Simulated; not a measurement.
# CsBa3: one candidate structure, part 2 of 3

Where does CsBa3 go from the start given, AlF3 type (R-3c, No. 167)?

DFT PBE, scalar-relativistic, plane waves, PAW. Earlier steps stand in the parts before.

**3. Coarse relaxation**

Input file input.yaml:

```yaml
crystal:
  lattice:
    - [4.4953234173, 2.5953761849, 7.5651070925]
    - [-4.4953234173, 2.5953761849, 7.5651070925]
    - [0.0, -5.19075237, 7.5651070925]
  atoms:
    - { symbol: Cs, position: [0.5, 0.5, 0.5] }
    - { symbol: Cs, position: [0.0, 0.0, 0.0] }
    - { symbol: Ba, position: [0.1775, 0.3225, 0.75] }
    - { symbol: Ba, position: [0.75, 0.1775, 0.3225] }
    - { symbol: Ba, position: [0.3225, 0.75, 0.1775] }
    - { symbol: Ba, position: [0.8225, 0.6775, 0.25] }
    - { symbol: Ba, position: [0.25, 0.8225, 0.6775] }
    - { symbol: Ba, position: [0.6775, 0.25, 0.8225] }
basis:
  ecutwfc: 420
kpoints:
  mp_grid: { grid: [3, 3, 3] }
hamiltonian:
  xc: pbe
scf:
  occupations: { method: gaussian, width: 0.1 }
  lower_state_search: "off"
output:
  forces: true
  stress: true
  eigenvalues: true
relax:
  adjacent_minimum: "off"
  f_tol: 0.04
  max_steps: 70
  cell: { stress_tol: 0.4 }
```

On the command line:

```sh
$ dft run input.yaml --threads 1 --pin off --max-ram 2560MiB --backend cpu --events-out ev --progress --plain --runs-dir out
```

The log of the run:

```text
Warning: RAYON_NUM_THREADS=1 ignored (pool sized by the plan → 1); use --threads N
Engine: dft, aarch64-unknown-linux-gnu
Pseudopotentials: kind: paw
Pseudopotential: Cs, paw, valence charge 9, recommended cutoff 420 eV (normal), Cs.paw
Pseudopotential: Ba, paw, valence charge 10, recommended cutoff 420 eV (normal), Ba.paw
Functional definition: PBE
  parameter kappa = 0.804
  parameter beta = 0.06672455060314922
  exchange = pbe_x(kappa = kappa, mu = beta*pi^2/3)
  correlation = pbe_c(beta = beta)
Crystal: 8 atoms, lattice volume = 529.575 Å³
Basis set: ecut = 420 eV, 10339 PW (Γ), exchange–correlation on 128×128×128 points (8 copies of the dense FFT grid, shifted against one another)
Bands: 47, of which v1, the nominal top of the filled ones, is band 39 counted from 1 (38 counted from 0)
Symmetry: 12 space group operations
Space group: R-3c (ITA 167), of the structure as read, at distance tolerance 8.1e-5 Å
k-points: 6 of 27
Non-local potential: Cs, projectors of the file, l = 0: 3, l = 1: 2, l = 2: 2, l = 3: 2
Non-local potential: Ba, projectors of the file, l = 0: 3, l = 1: 2, l = 2: 2, l = 3: 2
PAW form: soft (Blöchl's): semilocal exchange-correlation on the pseudo side does not see the compensation charge
PAW one-centre angular grid: Cs, 194 points (default); XC on 64 Gauss nodes
PAW one-centre angular grid: Ba, 194 points (default); XC on 64 Gauss nodes
Initial density: superposition of atomic densities (neutral atoms: chi_scale 0, normalization atom), corrected by the library's trained network
Initial wavefunctions: pseudopotential atomic-orbital guess
Functional: x = pbe(κ = 0.804, μ = 0.2195149727645171), c = pbe(β = 0.06672455060314922)
SCF iter   1: F=—  HF=-47031.308314 eV  |F-HF|=—  |Δ(HF+E_count)|=         —  Δρ=5.87e-3  dr2=9.37e-1  ethr=1.77e-3  ⟨swp⟩=12.8  Hψ=1777  notcnv=0
preconditioner: auto → LDOS  [metal: Δε(μ)=0.025 eV  Ē_g=1.045 eV  σ=0.100 eV  W_gap=0.14  n_scr=64 (ndim 8)  ℏωp=6.0 eV  f_vac=0.016  D(μ)=20.97/eV (n_scr^D=168)  β→1.0]
SCF iter   2: F=—  HF=-47031.118429 eV  |F-HF|=—  |Δ(HF+E_count)|=   1.90e-1  Δρ=3.06e-3  dr2=1.38e-1  ethr=1.20e-3  ⟨swp⟩=3.2  Hψ=442  notcnv=0  defer=2
preconditioner: auto → Kerker (q_TF=auto, 1.983 Å⁻¹)  [metal: Δε(μ)=0.012 eV  Ē_g=1.053 eV  σ=0.100 eV  W_gap=0.07  n_scr=64 (ndim 8)  ℏωp=6.0 eV  f_vac=0.009  D(μ)=19.66/eV (n_scr^D=168)  β→0.5]
SCF iter   3: F=—  HF=-47031.106574 eV  |F-HF|=—  |Δ(HF+E_count)|=   1.19e-2  Δρ=1.36e-3  dr2=1.89e-2  ethr=1.77e-4  ⟨swp⟩=2.0  Hψ=322  notcnv=0  defer=2
SCF iter   4: F=—  HF=-47031.106809 eV  |F-HF|=—  |Δ(HF+E_count)|=   2.35e-4  Δρ=2.89e-4  dr2=7.91e-4  ethr=2.43e-5  ⟨swp⟩=2.3  Hψ=500  notcnv=0  defer=2
SCF iter   5: F=—  HF=-47031.106934 eV  |F-HF|=—  |Δ(HF+E_count)|=   1.25e-4  Δρ=8.12e-5  dr2=1.81e-4  ethr=1.01e-6  ⟨swp⟩=2.7  Hψ=491  notcnv=0  defer=2
SCF iter   6: F=—  HF=-47031.106931 eV  |F-HF|=—  |Δ(HF+E_count)|=   2.90e-6  Δρ=3.78e-5  dr2=3.19e-5  ethr=2.32e-7  ⟨swp⟩=2.0  Hψ=303  notcnv=0  defer=2
SCF iter   7: F=—  HF=-47031.106793 eV  |F-HF|=—  |Δ(HF+E_count)|=   1.38e-4  Δρ=1.46e-5  dr2=3.28e-6  ethr=4.09e-8  ⟨swp⟩=2.0  Hψ=324  notcnv=0  defer=2
SCF iter   8: F=—  HF=-47031.106796 eV  |F-HF|=—  |Δ(HF+E_count)|=   2.16e-6  Δρ=4.70e-6  dr2=2.73e-7  ethr=4.20e-9  ⟨swp⟩=2.0  Hψ=380  notcnv=0  defer=2
SCF iter   9: F=-47031.106796 eV  HF=-47031.106796 eV  |F-HF|=1.54e-8  |Δ(HF+E_count)|=   2.43e-7  Δρ=1.32e-6  dr2=2.14e-8  ethr=1.28e-10  ⟨swp⟩=13.2  Hψ=1452  notcnv=0
SCF 1 converged in 9 iterations: F = -47031.106796 eV  dr2 = 2.14e-8
relax step   1: F+E_penalty+E_count = -47031.10679583 eV  Δ(F+E_penalty+E_count) = +0.000e0 eV  max|allowed force component| = 4.483e-1 eV/Å  Δτ_max = 0.0000 Å  P = +1.033 GPa  Ω = 529.575 Å³  (9 SCF iters, dr2 threshold 1.00e-7 eV, accepted)
Crystal: 8 atoms, lattice volume = 538.237 Å³
Basis set: ecut = 420 eV, 10489 PW (Γ), exchange–correlation on 128×128×128 points (8 copies of the dense FFT grid, shifted against one another)
Initial density: handed on by an earlier stage of this run
Initial wavefunctions: those handed on with the density
iter 1 solved again at ethr=2.81e-4 eV; its pass at ethr=3.10e-3 eV (dr2=2.19e-1 eV) is discarded
SCF iter   1: F=—  HF=-47031.748499 eV  |F-HF|=—  |Δ(HF+E_count)|=         —  Δρ=4.13e-3  dr2=2.14e-1  ethr=2.81e-4  ⟨swp⟩=1.2  Hψ=1593  notcnv=0
preconditioner: auto → Kerker (q_TF=auto, 1.977 Å⁻¹)  [metal: Δε(μ)=0.029 eV  Ē_g=1.033 eV  σ=0.100 eV  W_gap=0.16  n_scr=64 (ndim 8)  ℏωp=6.0 eV  f_vac=0.000  D(μ)=21.19/eV (n_scr^D=168)]
SCF iter   2: F=—  HF=-47031.737895 eV  |F-HF|=—  |Δ(HF+E_count)|=   1.06e-2  Δρ=2.51e-3  dr2=9.42e-2  ethr=2.75e-4  ⟨swp⟩=1.0  Hψ=282  notcnv=0
SCF iter   3: F=—  HF=-47031.732155 eV  |F-HF|=—  |Δ(HF+E_count)|=   5.74e-3  Δρ=3.51e-4  dr2=9.34e-4  ethr=1.21e-4  ⟨swp⟩=2.0  Hψ=326  notcnv=0
SCF iter   4: F=—  HF=-47031.732845 eV  |F-HF|=—  |Δ(HF+E_count)|=   6.90e-4  Δρ=1.32e-4  dr2=2.95e-4  ethr=1.20e-6  ⟨swp⟩=3.0  Hψ=550  notcnv=0
SCF iter   5: F=—  HF=-47031.732790 eV  |F-HF|=—  |Δ(HF+E_count)|=   5.45e-5  Δρ=5.03e-5  dr2=6.34e-5  ethr=3.79e-7  ⟨swp⟩=2.0  Hψ=323  notcnv=0
SCF iter   6: F=—  HF=-47031.732801 eV  |F-HF|=—  |Δ(HF+E_count)|=   1.07e-5  Δρ=2.10e-5  dr2=9.98e-6  ethr=8.13e-8  ⟨swp⟩=2.0  Hψ=386  notcnv=0
SCF iter   7: F=-47031.732803 eV  HF=-47031.732803 eV  |F-HF|=1.25e-7  |Δ(HF+E_count)|=   1.49e-6  Δρ=6.50e-6  dr2=7.22e-7  ethr=1.03e-9  ⟨swp⟩=10.3  Hψ=1566  notcnv=0
SCF 2 converged in 7 iterations: F = -47031.732803 eV  dr2 = 7.22e-7
relax step   2: F+E_penalty+E_count = -47031.73280264 eV  Δ(F+E_penalty+E_count) = -6.260e-1 eV  max|allowed force component| = 5.286e-1 eV/Å  Δτ_max = 0.1975 Å  P = +0.614 GPa  Ω = 538.237 Å³  energy of the carried Pulay correction = -5.189e-5 eV  (7 SCF iters, dr2 threshold 8.00e-7 eV, accepted)
Crystal: 8 atoms, lattice volume = 536.404 Å³
Basis set: ecut = 420 eV, 10453 PW (Γ), exchange–correlation on 128×128×128 points (8 copies of the dense FFT grid, shifted against one another)
iter 1 solved again at ethr=2.95e-4 eV; its pass at ethr=3.10e-3 eV (dr2=2.30e-1 eV) is discarded
SCF iter   1: F=—  HF=-47032.439937 eV  |F-HF|=—  |Δ(HF+E_count)|=         —  Δρ=4.05e-3  dr2=2.29e-1  ethr=2.95e-4  ⟨swp⟩=1.7  Hψ=1414  notcnv=0
preconditioner: auto → Kerker (q_TF=auto, 1.978 Å⁻¹)  [metal: Δε(μ)=0.026 eV  Ē_g=1.053 eV  σ=0.100 eV  W_gap=0.14  n_scr=64 (ndim 8)  ℏωp=6.0 eV  f_vac=0.000  D(μ)=25.30/eV (n_scr^D=234)]
SCF iter   2: F=—  HF=-47032.425341 eV  |F-HF|=—  |Δ(HF+E_count)|=   1.46e-2  Δρ=2.49e-3  dr2=1.02e-1  ethr=2.93e-4  ⟨swp⟩=1.0  Hψ=282  notcnv=0
SCF iter   3: F=—  HF=-47032.417192 eV  |F-HF|=—  |Δ(HF+E_count)|=   8.15e-3  Δρ=3.63e-4  dr2=1.29e-3  ethr=1.30e-4  ⟨swp⟩=2.0  Hψ=327  notcnv=0
SCF iter   4: F=—  HF=-47032.418050 eV  |F-HF|=—  |Δ(HF+E_count)|=   8.58e-4  Δρ=1.46e-4  dr2=3.69e-4  ethr=1.65e-6  ⟨swp⟩=4.0  Hψ=601  notcnv=0
SCF iter   5: F=—  HF=-47032.417991 eV  |F-HF|=—  |Δ(HF+E_count)|=   5.89e-5  Δρ=5.02e-5  dr2=5.47e-5  ethr=4.73e-7  ⟨swp⟩=2.0  Hψ=321  notcnv=0
SCF iter   6: F=—  HF=-47032.417993 eV  |F-HF|=—  |Δ(HF+E_count)|=   1.83e-6  Δρ=2.12e-5  dr2=8.52e-6  ethr=7.01e-8  ⟨swp⟩=2.0  Hψ=309  notcnv=0
SCF iter   7: F=-47032.417994 eV  HF=-47032.417994 eV  |F-HF|=1.75e-7  |Δ(HF+E_count)|=   1.50e-6  Δρ=6.53e-6  dr2=6.53e-7  ethr=1.03e-9  ⟨swp⟩=10.7  Hψ=1720  notcnv=0
SCF 3 converged in 7 iterations: F = -47032.417994 eV  dr2 = 6.53e-7
relax step   3: F+E_penalty+E_count = -47032.41799427 eV  Δ(F+E_penalty+E_count) = -6.852e-1 eV  max|allowed force component| = 6.256e-1 eV/Å  Δτ_max = 0.1990 Å  P = +0.395 GPa  Ω = 536.404 Å³  energy of the carried Pulay correction = -4.098e-5 eV  (7 SCF iters, dr2 threshold 8.00e-7 eV, accepted)
[... from here on, the SCF cycles and remarks between the steps are left out ...]
relax step   4: F+E_penalty+E_count = -47033.21838317 eV  Δ(F+E_penalty+E_count) = -8.004e-1 eV  max|allowed force component| = 7.142e-1 eV/Å  Δτ_max = 0.1953 Å  P = +0.206 GPa  Ω = 541.007 Å³  energy of the carried Pulay correction = -6.830e-5 eV  (7 SCF iters, dr2 threshold 8.00e-7 eV, accepted)
relax step   5: F+E_penalty+E_count = -47034.06555269 eV  Δ(F+E_penalty+E_count) = -8.472e-1 eV  max|allowed force component| = 6.913e-1 eV/Å  Δτ_max = 0.1950 Å  P = +0.016 GPa  Ω = 545.609 Å³  energy of the carried Pulay correction = -9.540e-5 eV  (7 SCF iters, dr2 threshold 8.00e-7 eV, accepted)
relax step   6: F+E_penalty+E_count = -47034.84011931 eV  Δ(F+E_penalty+E_count) = -7.746e-1 eV  max|allowed force component| = 5.697e-1 eV/Å  Δτ_max = 0.1965 Å  P = -0.096 GPa  Ω = 543.666 Å³  energy of the carried Pulay correction = -8.399e-5 eV  (6 SCF iters, dr2 threshold 8.00e-7 eV, accepted)
relax step   7: F+E_penalty+E_count = -47035.43725888 eV  Δ(F+E_penalty+E_count) = -5.971e-1 eV  max|allowed force component| = 3.670e-1 eV/Å  Δτ_max = 0.1940 Å  P = -0.091 GPa  Ω = 538.419 Å³  energy of the carried Pulay correction = -5.297e-5 eV  (6 SCF iters, dr2 threshold 8.00e-7 eV, accepted)
relax step   8: F+E_penalty+E_count = -47035.83636905 eV  Δ(F+E_penalty+E_count) = -3.991e-1 eV  max|allowed force component| = 1.061e-1 eV/Å  Δτ_max = 0.1953 Å  P = +0.053 GPa  Ω = 531.722 Å³  energy of the carried Pulay correction = -1.294e-5 eV  (7 SCF iters, dr2 threshold 8.00e-7 eV, accepted)
relax step   9: F+E_penalty+E_count = -47036.12734040 eV  Δ(F+E_penalty+E_count) = -2.910e-1 eV  max|allowed force component| = 3.769e-2 eV/Å  Δτ_max = 0.1321 Å  P = +0.168 GPa  Ω = 531.069 Å³  energy of the carried Pulay correction = -9.012e-6 eV  (6 SCF iters, dr2 threshold 8.00e-7 eV, accepted)
relax step  10: F+E_penalty+E_count = -47036.41889293 eV  Δ(F+E_penalty+E_count) = -2.916e-1 eV  max|allowed force component| = 1.806e-2 eV/Å  Δτ_max = 0.0452 Å  P = +0.172 GPa  Ω = 532.599 Å³  energy of the carried Pulay correction = -1.821e-5 eV  (6 SCF iters, dr2 threshold 8.00e-7 eV, accepted)
relax step  11: F+E_penalty+E_count = -47036.70284578 eV  Δ(F+E_penalty+E_count) = -2.840e-1 eV  max|allowed force component| = 1.181e-2 eV/Å  Δτ_max = 0.0321 Å  P = +0.220 GPa  Ω = 530.889 Å³  energy of the carried Pulay correction = -7.928e-6 eV  (6 SCF iters, dr2 threshold 8.00e-7 eV, accepted)
relax step  12: F+E_penalty+E_count = -47036.97439978 eV  Δ(F+E_penalty+E_count) = -2.716e-1 eV  max|allowed force component| = 1.173e-2 eV/Å  Δτ_max = 0.0389 Å  P = +0.311 GPa  Ω = 528.721 Å³  energy of the carried Pulay correction = +5.161e-6 eV  (6 SCF iters, dr2 threshold 8.00e-7 eV, accepted)
relax step  13: F+E_penalty+E_count = -47037.20692608 eV  Δ(F+E_penalty+E_count) = -2.325e-1 eV  max|allowed force component| = 1.341e-2 eV/Å  Δτ_max = 0.0388 Å  P = +0.325 GPa  Ω = 530.467 Å³  energy of the carried Pulay correction = -5.381e-6 eV  (6 SCF iters, dr2 threshold 8.00e-7 eV, accepted)
relax step  14: F+E_penalty+E_count = -47037.32973337 eV  Δ(F+E_penalty+E_count) = -1.228e-1 eV  max|allowed force component| = 3.649e-3 eV/Å  Δτ_max = 0.0074 Å  P = +0.106 GPa  Ω = 541.770 Å³  energy of the carried Pulay correction = -7.281e-5 eV  (6 SCF iters, dr2 threshold 8.00e-7 eV, accepted)
relax step  15: F+E_penalty+E_count = -47037.39924013 eV  Δ(F+E_penalty+E_count) = -6.951e-2 eV  max|allowed force component| = 2.806e-3 eV/Å  Δτ_max = 0.0000 Å  P = +0.274 GPa  Ω = 541.770 Å³  stress off target by 4.03e-1 GPa  SCF on the basis re-selected at this cell (its energy is not comparable with the rows above)  (5 SCF iters)
relax step  16: F+E_penalty+E_count = -47037.44791445 eV  Δ(F+E_penalty+E_count) = -4.867e-2 eV  max|allowed force component| = 5.227e-3 eV/Å  Δτ_max = 0.0137 Å  P = +0.130 GPa  Ω = 554.239 Å³  energy of the carried Pulay correction = -9.871e-5 eV  (6 SCF iters, dr2 threshold 4.05e-7 eV, accepted)
relax step  17: F+E_penalty+E_count = -47037.46257262 eV  Δ(F+E_penalty+E_count) = -1.466e-2 eV  max|allowed force component| = 2.883e-3 eV/Å  Δτ_max = 0.0237 Å  P = +0.007 GPa  Ω = 565.308 Å³  energy of the carried Pulay correction = -2.090e-4 eV  (7 SCF iters, accepted)
iter 1 solved again at ethr=7.41e-7 eV; its pass at ethr=3.10e-3 eV (dr2=5.78e-4 eV) is discarded
SCF iter   1: F=—  HF=-47037.462855 eV  |F-HF|=—  |Δ(HF+E_count)|=         —  Δρ=1.45e-5  dr2=1.46e-7  ethr=7.41e-7  ⟨swp⟩=8.0  Hψ=2706  notcnv=0
eigensolver tolerance schedule: the retry pair's looser diagonalisation over-reported the residual by 3951.34 of it (diagonalisation noise at 17.14 of the residual, at the tolerance the schedule requests for it); recorded, not acted on — ethr = c·dr2/N_el stays at c = 1.0e-1
preconditioner: auto → Kerker (q_TF=auto, 1.961 Å⁻¹)  [metal: Δε(μ)=0.072 eV  Ē_g=1.237 eV  σ=0.100 eV  W_gap=0.39  n_scr=80 (ndim 8)  ℏωp=5.8 eV  f_vac=0.000  D(μ)=18.46/eV (n_scr^D=146)]
SCF iter   2: F=—  HF=-47037.462759 eV  |F-HF|=—  |Δ(HF+E_count)|=   9.59e-5  Δρ=7.78e-6  dr2=4.07e-8  ethr=1.88e-10  ⟨swp⟩=4.7  Hψ=891  notcnv=0
SCF iter   3: F=-47037.462760 eV  HF=-47037.462760 eV  |F-HF|=7.64e-10  |Δ(HF+E_count)|=   4.56e-7  Δρ=4.92e-7  dr2=9.58e-10  ethr=6.56e-12  ⟨swp⟩=10.3  Hψ=1664  notcnv=0
SCF 18 converged in 3 iterations: F = -47037.462760 eV  dr2 = 9.58e-10
relax step  18: F+E_penalty+E_count = -47037.46275970 eV  Δ(F+E_penalty+E_count) = -1.871e-4 eV  max|allowed force component| = 2.878e-3 eV/Å  Δτ_max = 0.0000 Å  P = +0.007 GPa  Ω = 565.308 Å³  stress off target by 2.26e-2 GPa  SCF on the basis re-selected at this cell (its energy is not comparable with the rows above)  (3 SCF iters)
basis re-selected at this cell: Δ(F+E_penalty+E_count) = -1.871e-4 eV, ΔP = -0.000 GPa vs the last step (what re-selecting the basis moved, of the pressure what is left beyond the Pulay correction that the steps carried, after the strain that the cell walked since its last selection, with what the two solves' SCF thresholds leave and, on support functions, any second-order correction that the steps lacked; it is no measure of the basis error at this ecutwfc). This SCF's stress stands 2.26e-2 GPa from its target on what of the cell is left free (relax.cell.stress_tol is 4.00e-1 GPa) and its largest allowed force component is 2.88e-3 eV/Å (relax.f_tol is 4.00e-2 eV/Å): within both
SCF converged after 3 iterations
Free energy (F): -47037.462760 eV
Harris-Foulkes:  -47037.462760 eV  (|F-HF|=7.64e-10)
Internal energy: -47037.370472 eV  (E = F + TS)
E sigma→0 (E₀):  -47037.416616 eV
Entropy (-TS):   -0.092288 eV (-11.536 meV/atom)
Fermi energy:    4.901253 eV
--- Per-component energies (eV) ---
  E_band       = -703.696865
  E_kinetic    = 1278.270163
  E_local      = -3052.691015  (includes V_loc(G=0)·N_el)
  E_nonlocal   = 402.954872
  E_hartree    = 986.548692
  E_xc         = -1343.735771
  E_vxc        = -1049.123715  (∫ρ·V_xc dr)
  E_paw        = -41488.403482  (= ΣΔE_a)
  E_vpaw       = -256.204364  (= ΣTr[D̂ρ^β])
  E_aug_tail   = -0.000013  (compensation charges beyond the density's cutoff)
  E_ewald      = -3820.313919
  E_smearing   = -0.092288  (= −TS)
  E_closure    = -0.000000  (closes the sum)
  Σ components = -47037.462760   (vs F -47037.462760, Δ=0.00e0)
--- Forces (eV/Å), atoms counted from 1 ---
  atom   1  Cs    -0.00000000     0.00000000     0.00000000
  atom   2  Cs    -0.00000000    -0.00000000     0.00000000
  atom   3  Ba     0.00287816     0.00000000     0.00000000
  atom   4  Ba    -0.00143908     0.00249256     0.00000000
  atom   5  Ba    -0.00143908    -0.00249256    -0.00000000
  atom   6  Ba    -0.00287816    -0.00000000     0.00000000
  atom   7  Ba     0.00143908    -0.00249256    -0.00000000
  atom   8  Ba     0.00143908     0.00249256     0.00000000
  max |Σ_I F_I| component: 5.20e-18 eV/Å
--- Stress (GPa, compression-positive) ---
        0.021155      -0.000000      -0.000000
       -0.000000       0.021155       0.000000
       -0.000000       0.000000      -0.022611
  P = ⅓ Tr σ = 0.0066 GPa (0.066 kbar)
--- Band table (eV; the first three rows and the last of 6) ---
  k-point 0: bands = ["-24.3119", "-24.3049", "-24.3049", "-24.2732", "-24.2731", "-24.2731", "-18.0133", "-18.0132", "-9.7355", "-9.7355", "-9.6988", "-9.5119", "-9.5064", "-9.5064", "-9.4244", "-9.4243", "-9.4187", "-9.4187", "-9.4172", "-9.4172", "-9.3984", "-9.3923", "-9.3923", "-9.2543", "-9.2543", "-9.2541", "-4.8958", "-4.8958", "-4.8948", "-4.8948", "-4.8919", "-4.8915", "2.4082", "4.0753", "4.0753", "4.7895", "4.8595", "4.8595", "4.8647", "5.1606", "5.1810", "5.1810", "5.3144", "5.3744", "5.3744", "5.3942", "5.5481"]
  k-point 1: bands = ["-24.3092", "-24.3062", "-24.2980", "-24.2816", "-24.2731", "-24.2731", "-18.0134", "-18.0133", "-9.7316", "-9.7214", "-9.6097", "-9.5063", "-9.5040", "-9.4828", "-9.4402", "-9.4379", "-9.4341", "-9.4135", "-9.4054", "-9.4034", "-9.4003", "-9.3977", "-9.3974", "-9.3765", "-9.2544", "-9.2543", "-4.8993", "-4.8992", "-4.8949", "-4.8944", "-4.8911", "-4.8909", "2.7693", "3.6015", "4.3351", "4.3869", "4.8030", "4.8107", "4.9485", "4.9550", "5.1752", "5.2372", "5.4172", "5.4872", "5.5080", "5.5315", "5.7105"]
  k-point 2: bands = ["-24.3076", "-24.3002", "-24.2971", "-24.2822", "-24.2811", "-24.2731", "-18.0134", "-18.0134", "-9.7277", "-9.6238", "-9.6045", "-9.4937", "-9.4870", "-9.4815", "-9.4494", "-9.4483", "-9.4318", "-9.4215", "-9.4157", "-9.4098", "-9.3973", "-9.3956", "-9.3904", "-9.3790", "-9.3703", "-9.2545", "-4.9029", "-4.8999", "-4.8957", "-4.8938", "-4.8914", "-4.8908", "3.0944", "3.7884", "3.9995", "4.3826", "4.5866", "4.6348", "4.8715", "4.9473", "5.2059", "5.3951", "5.5097", "5.5498", "5.6539", "5.6744", "5.7307"]
  k-point 5: bands = ["-24.3004", "-24.2982", "-24.2978", "-24.2821", "-24.2818", "-24.2809", "-18.0134", "-18.0134", "-9.6217", "-9.6201", "-9.6082", "-9.4845", "-9.4773", "-9.4703", "-9.4692", "-9.4345", "-9.4277", "-9.4258", "-9.4218", "-9.4081", "-9.4073", "-9.3987", "-9.3980", "-9.3756", "-9.3722", "-9.3715", "-4.9010", "-4.8994", "-4.8966", "-4.8958", "-4.8932", "-4.8926", "3.4226", "3.9916", "4.0305", "4.3497", "4.4364", "4.4736", "4.7811", "4.8353", "5.4086", "5.4293", "5.5793", "5.5974", "5.6347", "5.6554", "5.7307"]
--- Relaxed structure (16 steps of the walk, 16 accepted, 2 SCFs on fresh bases) ---
  F+E_penalty+E_count = -47037.46275970 eV   max|allowed force component| = 2.878e-3 eV/Å   (the final SCF, on the basis selected at the relaxed cell)
  cell:  # Å, volume = 565.3080 Å³
    - [5.804453120066484, 3.351202571347605, 4.843640738368008]
    - [-5.804453120066484, 3.351202571347605, 4.843640738368008]
    - [7.914449973706537e-34, -6.702405142759237, 4.843640738323712]
  atoms:
    - { symbol: Cs, position: [0.5, 0.5, 0.5] }
    - { symbol: Cs, position: [2.173339018817235e-19, 5.067552596425833e-19, -7.2408916151883175e-19] }
    - { symbol: Ba, position: [-0.0021255648294790097, 0.502125564829479, 0.75] }
    - { symbol: Ba, position: [0.75, -0.0021255648294790652, 0.5021255648294788] }
    - { symbol: Ba, position: [0.5021255648294791, 0.7500000000000001, -0.0021255648294788987] }
    - { symbol: Ba, position: [1.0021255648294791, 0.497874435170521, 0.25000000000000006] }
    - { symbol: Ba, position: [0.25, 1.0021255648294787, 0.4978744351705211] }
    - { symbol: Ba, position: [0.4978744351705209, 0.2499999999999999, 1.0021255648294787] }
```

Run time: 3.7 min. Hardware: 1 thread of Arm Neoverse V2, shared host; peak memory 0.72 GiB.

Relaxation path:

```
step  E - E(step 1) (eV/cell)  largest force component (eV/Å)  pressure (GPa)  volume (Å³)
   1                   0.0000                          0.4483            1.03       529.58
   2                  -0.6260                          0.5286            0.61       538.24
   3                  -1.3112                          0.6256            0.39       536.40
   4                  -2.1116                          0.7142            0.21       541.01
   5                  -2.9588                          0.6913            0.02       545.61
   6                  -3.7333                          0.5697           -0.10       543.67
   7                  -4.3305                          0.3670           -0.09       538.42
   8                  -4.7296                          0.1061            0.05       531.72
   9                  -5.0205                          0.0377            0.17       531.07
  10                  -5.3121                          0.0181            0.17       532.60
  11                  -5.5961                          0.0118            0.22       530.89
  12                  -5.8676                          0.0117            0.31       528.72
  13                  -6.1001                          0.0134            0.32       530.47
  14                  -6.2229                          0.0036            0.11       541.77
  15                  -6.2924                          0.0028            0.27       541.77
  16                  -6.3411                          0.0052            0.13       554.24
  17                  -6.3558                          0.0029            0.01       565.31
  18                  -6.3560                          0.0029            0.01       565.31
```

Step 1 is the start. Steps 15, 18 each repeat the geometry before them on a plane-wave basis chosen anew, so the energy can jump there without any move.

Lengths and angles in the start's conventional setting:

|  | before | after | change |
| --- | --- | --- | --- |
| a (Å) | 8.991 | 11.609 | +29.1 % |
| b (Å) | 8.991 | 11.609 | +29.1 % |
| c (Å) | 22.695 | 14.531 | -36.0 % |
| volume (Å³/atom) | 66.20 | 70.66 | +6.7 % |
| shortest distance (Å) | 3.277 | 4.135 | +26.2 % |
| space group (0.01 Å) | R-3c | R-3c | same |

The run keeps the 12 symmetry operations of the start, so it could not have lowered the symmetry.

(Part 2 of 3 ends here.)
